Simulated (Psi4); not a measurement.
**revPBE/6-311+G(d,p) run of BCNF2 (SMILES N#CB(F)F)**

What is the vertical ionisation energy of BCNF2 at revPBE/6-311+G**? 

The calculation is run with Psi4 1.11.

**1. The molecule**

BCNF2 has 5 atoms, charge 0, and is taken as a singlet. SMILES: `N#CB(F)F`. The coordinates come from a PBE0-D4/def2-TZVP relaxation.

Bond lengths: N1–C2 1.150 Å, C2–B3 1.543 Å, B3–F4 1.306 Å, B3–F5 1.306 Å. Angles: N1–C2–B3 180.0°, C2–B3–F4 119.9°, C2–B3–F5 119.9°, F4–B3–F5 120.2°.

**2. Energy and forces at revPBE/6-311+G(d,p)**

cbf2n.json reads:

```json
{
  "schema_name": "qcschema_input",
  "schema_version": 1,
  "molecule": {
    "schema_name": "qcschema_molecule",
    "schema_version": 2,
    "symbols": ["N", "C", "B", "F", "F"],
    "geometry": [-1.35134315, 3.38204285, 1.51367063, -0.60357852, 1.52085159, 0.6789786, 0.40062194, -0.9777443, -0.44181797, 2.74237055, -1.64935296, -0.04951082, -1.09358451, -2.41488101, -1.77993304],
    "molecular_charge": 0,
    "molecular_multiplicity": 1,
    "fix_symmetry": "c1",
    "fix_com": true,
    "fix_orientation": true
  },
  "driver": "gradient",
  "model": {
    "method": "revpbe",
    "basis": "6-311+G**"
  },
  "keywords": {
    "puream": true,
    "e_convergence": 1e-09,
    "d_convergence": 1e-08,
    "scf_type": "pk",
    "dft_radial_points": 99,
    "dft_spherical_points": 590,
    "scf_properties": ["MAYER_INDICES", "LOWDIN_CHARGES", "WIBERG_LOWDIN_INDICES"]
  }
}
```

Command:

```bash
$ psi4 --qcschema cbf2n.json -n 1 --memory 1600MB
```

stdout (excerpt; [...] marks lines left out):

```text
[...]
  Running in c1 symmetry.
[...]
  Nuclear repulsion =  133.934054851842859
[...]
  Multiplicity = 1
[...]
  Nalpha       = 18
  Nbeta        = 18
[...]
    Number of basis functions: 110
[...]
   @RKS iter   1:  -317.26996573918871   -4.98441e-01   6.66519e-03 DIIS/ADIIS
[...]
   @RKS iter  12:  -317.49124174860412   -5.96856e-12   1.90826e-09 DIIS
[...]
    Orbital Energies [Eh]
    ---------------------
    Doubly Occupied:
       1A    -24.327285     2A    -24.327279     3A    -14.030685
       4A     -9.944027     5A     -6.674873     6A     -1.189538
       7A     -1.163370     8A     -0.864457     9A     -0.591218
      10A     -0.537797    11A     -0.522420    12A     -0.480265
      13A     -0.424153    14A     -0.417479    15A     -0.407893
      16A     -0.348179    17A     -0.341789    18A     -0.340203
[...]
  @RKS Final Energy:  -317.49124174860412
   => Energetics <=
    Nuclear Repulsion Energy =            133.9340548518428591
    One-Electron Energy =                -702.1578523629766551
    Two-Electron Energy =                 287.9634538215948396
    DFT Exchange-Correlation Energy =     -37.2308980590651402
    Empirical Dispersion Energy =           0.0000000000000000
    VV10 Nonlocal Energy =                  0.0000000000000000
    Total Energy =                       -317.4912417486041250
[...]
 Multipole Moments:
 ------------------------------------------------------------------------------------
     Multipole            Electronic (a.u.)      Nuclear  (a.u.)        Total (a.u.)
 ------------------------------------------------------------------------------------
 L = 1.  Multiply by 2.5417464519 to convert [e a0] to [Debye]
 Dipole X            :         -3.5133562            3.7613109            0.2479547
 Dipole Y            :          8.0502479           -8.6674177           -0.6171698
 Dipole Z            :          3.7276854           -4.0045186           -0.2768331
 Magnitude           :                                                    0.7204281
[...]
  -Total Gradient:
     Atom            X                  Y                   Z
    ------   -----------------  -----------------  -----------------
       1        0.015579321944    -0.038769779348    -0.017389084312
       2       -0.014086980443     0.035049819328     0.015723426108
       3        0.006359971128    -0.015846885429    -0.007118566136
       4       -0.021975996393     0.006189798805    -0.003745310545
       5        0.014114610062     0.013399613930     0.012539657030
[...]
```

The result, in JSON:

```text
{
 "driver": "gradient",
 "model": {
  "method": "revpbe",
  "basis": "6-311+G**"
 },
 "success": true,
 "return_result": [0.01557932194357306, -0.03876977934848469, -0.017389084311741188, -0.014086980443414804, 0.03504981932831569, 0.015723426108452343, 0.006359971127532331, -0.015846885429025043, -0.007118566135801849, -0.021975996392860353, 0.0061897988053414565, -0.0037453105448575913, 0.01411461006196782, 0.013399613930031945, 0.012539657029742135],
 "properties": {
  "calcinfo_nbasis": 110,
  "calcinfo_nmo": 110,
  "calcinfo_nalpha": 18,
  "calcinfo_nbeta": 18,
  "calcinfo_natom": 5,
  "nuclear_repulsion_energy": 133.93405485184286,
  "return_energy": -317.4912417486041,
  "return_gradient": [0.01557932194357306, -0.03876977934848469, -0.017389084311741188, -0.014086980443414804, 0.03504981932831569, 0.015723426108452343, 0.006359971127532331, -0.015846885429025043, -0.007118566135801849, -0.021975996392860353, 0.0061897988053414565, -0.0037453105448575913, 0.01411461006196782, 0.013399613930031945, 0.012539657029742135],
  "scf_one_electron_energy": -702.1578523629767,
  "scf_two_electron_energy": 287.96345382159484,
  "scf_xc_energy": -37.23089805906514,
  "scf_dipole_moment": [0.2479546807566071, -0.6171698142481894, -0.27683314692458794],
  "scf_total_energy": -317.4912417486041,
  "scf_total_gradient": [0.01557932194357306, -0.03876977934848469, -0.017389084311741188, -0.014086980443414804, 0.03504981932831569, 0.015723426108452343, 0.006359971127532331, -0.015846885429025043, -0.007118566135801849, -0.021975996392860353, 0.0061897988053414565, -0.0037453105448575913, 0.01411461006196782, 0.013399613930031945, 0.012539657029742135],
  "scf_iterations": 12
 }
}
```

Wall time 26 s (1 thread of AMD EPYC 7R43 (Zen 3), shared host); peak memory 0.52 GiB.

**3. The doublet cation at the same level**

calc.py reads:

```python
import psi4

psi4.set_memory(1600000000)
psi4.set_num_threads(1)
psi4.set_output_file('psi4.out', False)

molecule = psi4.geometry("""
1 2
N     -1.35134315     3.38204285     1.51367063
C     -0.60357852     1.52085159     0.67897860
B      0.40062194    -0.97774430    -0.44181797
F      2.74237055    -1.64935296    -0.04951082
F     -1.09358451    -2.41488101    -1.77993304
units bohr
symmetry c1
no_reorient
no_com
""")

options = {'basis': '6-311+G**', 'reference': 'uks', 'puream': True, 'e_convergence': 1e-09, 'd_convergence': 1e-08, 'scf_type': 'pk', 'dft_radial_points': 99, 'dft_spherical_points': 590, 'maxiter': 100}
psi4.set_options(options)

e_tot, wfn = psi4.gradient("REVPBE", return_wfn=True)
psi4.oeprop(wfn, "MULLIKEN_CHARGES", "LOWDIN_CHARGES", "DIPOLE")
print('gradient / Eh bohr^-1')
print(e_tot.np.round(6))
print(f'energy = {wfn.energy():.10f} Eh')
for k, v in sorted(psi4.core.scalar_variables().items()):
    print(f'{k:45s} {v:18.10f}')
```

Command:

```bash
$ python calc.py
```

psi4.out (excerpt; [...] marks lines left out):

```text
[...]
  Running in c1 symmetry.
[...]
  Nuclear repulsion =  133.934054851842859
[...]
  Multiplicity = 2
[...]
  Nalpha       = 18
  Nbeta        = 17
[...]
    Number of basis functions: 110
[...]
   @UKS iter   1:  -316.74724418950814    2.42806e-02   5.51135e-03 ADIIS/DIIS
[...]
   @UKS iter  32:  -317.00367244439366   -5.68434e-13   6.83442e-09 DIIS
[...]
   @S^2 Observed:                7.519577575E-01
[...]
  @UKS Final Energy:  -317.00367244439366
   => Energetics <=
    Nuclear Repulsion Energy =            133.9340548518428591
    One-Electron Energy =                -691.9535315804037054
    Two-Electron Energy =                 277.8769047706267088
    DFT Exchange-Correlation Energy =     -36.8611004864594562
    Empirical Dispersion Energy =           0.0000000000000000
    VV10 Nonlocal Energy =                  0.0000000000000000
    Total Energy =                       -317.0036724443936578
[...]
  -Total Gradient:
     Atom            X                  Y                   Z
    ------   -----------------  -----------------  -----------------
       1        0.047516287810    -0.118243964942    -0.053029283012
       2       -0.042209787527     0.105009299104     0.047092411773
       3       -0.005192381094     0.012939310710     0.005799451411
       4       -0.012017451350    -0.002231813883    -0.005322377307
       5        0.011894303717     0.002549622703     0.005469869007
[...]
 Multipole Moments:
 ------------------------------------------------------------------------------------
     Multipole            Electronic (a.u.)      Nuclear  (a.u.)        Total (a.u.)
 ------------------------------------------------------------------------------------
 L = 1.  Multiply by 2.5417464519 to convert [e a0] to [Debye]
 Dipole X            :         -3.8944897            3.7613109           -0.1331788
 Dipole Y            :          9.0183128           -8.6674177            0.3508951
 Dipole Z            :          4.1587155           -4.0045186            0.1541969
 Magnitude           :                                                    0.4057593
[...]
```

The script printed:

```text
gradient / Eh bohr^-1
[[ 0.047516 -0.118244 -0.053029]
 [-0.04221   0.105009  0.047092]
 [-0.005192  0.012939  0.005799]
 [-0.012017 -0.002232 -0.005322]
 [ 0.011894  0.00255   0.00547 ]]
energy = -317.0036724444 Eh
CURRENT ENERGY                                   -317.0036724444
CURRENT REFERENCE ENERGY                         -317.0036724444
DD SOLVATION ENERGY                                 0.0000000000
DFT FUNCTIONAL TOTAL ENERGY                      -317.0036724444
DFT TOTAL ENERGY                                 -317.0036724444
DFT VV10 ENERGY                                     0.0000000000
DFT XC ENERGY                                     -36.8611004865
GRID ELECTRONS ALPHA                               17.9999995287
GRID ELECTRONS BETA                                16.9999995821
GRID ELECTRONS TOTAL                               34.9999991108
NUCLEAR REPULSION ENERGY                          133.9340548518
ONE-ELECTRON ENERGY                              -691.9535315804
PCM POLARIZATION ENERGY                             0.0000000000
PE ENERGY                                           0.0000000000
SCF ITERATION ENERGY                             -317.0036724444
SCF ITERATIONS                                     32.0000000000
SCF TOTAL ENERGY                                 -317.0036724444
TWO-ELECTRON ENERGY                               277.8769047706
XC GRID RADIAL POINTS                              99.0000000000
XC GRID SPHERICAL POINTS                          590.0000000000
XC GRID TOTAL POINTS                           284065.0000000000
```

Run time: 74 s. Hardware: 1 thread of AMD EPYC 7R43 (Zen 3), shared host; peak memory 0.53 GiB.

**4. Outcome**

Level: revPBE/6-311+G**.

| quantity | value |
| --- | --- |
| singlet BCNF2: total energy | -317.49124 Eh |
| singlet BCNF2: dipole moment | 1.83 D |
| singlet BCNF2: HOMO energy | -9.26 eV |
| singlet BCNF2: LUMO energy | -3.30 eV |
| singlet BCNF2: HOMO–LUMO gap | 5.96 eV |
| singlet BCNF2: largest force on an atom | 2.327 eV/Å |
| doublet cation: total energy | -317.00367 Eh |
| doublet cation: HOMO energy (highest over α and β) | -17.25 eV |
| doublet cation: LUMO energy (lowest over α and β) | -17.07 eV |
| doublet cation: ⟨S²⟩ | 0.752 |
| doublet cation: largest force on an atom | 7.098 eV/Å |
| vertical ionisation energy (to the doublet cation) | 13.267 eV |

**Reading.** Removing an electron at fixed nuclei costs 13.27 eV (1280 kJ/mol). The largest force (singlet BCNF2) is 2.33 eV/Å: the shape isn't a stationary point for this species at this level. The negative HOMO energy of the first species, 9.26 eV, lies 4.01 eV below that difference.
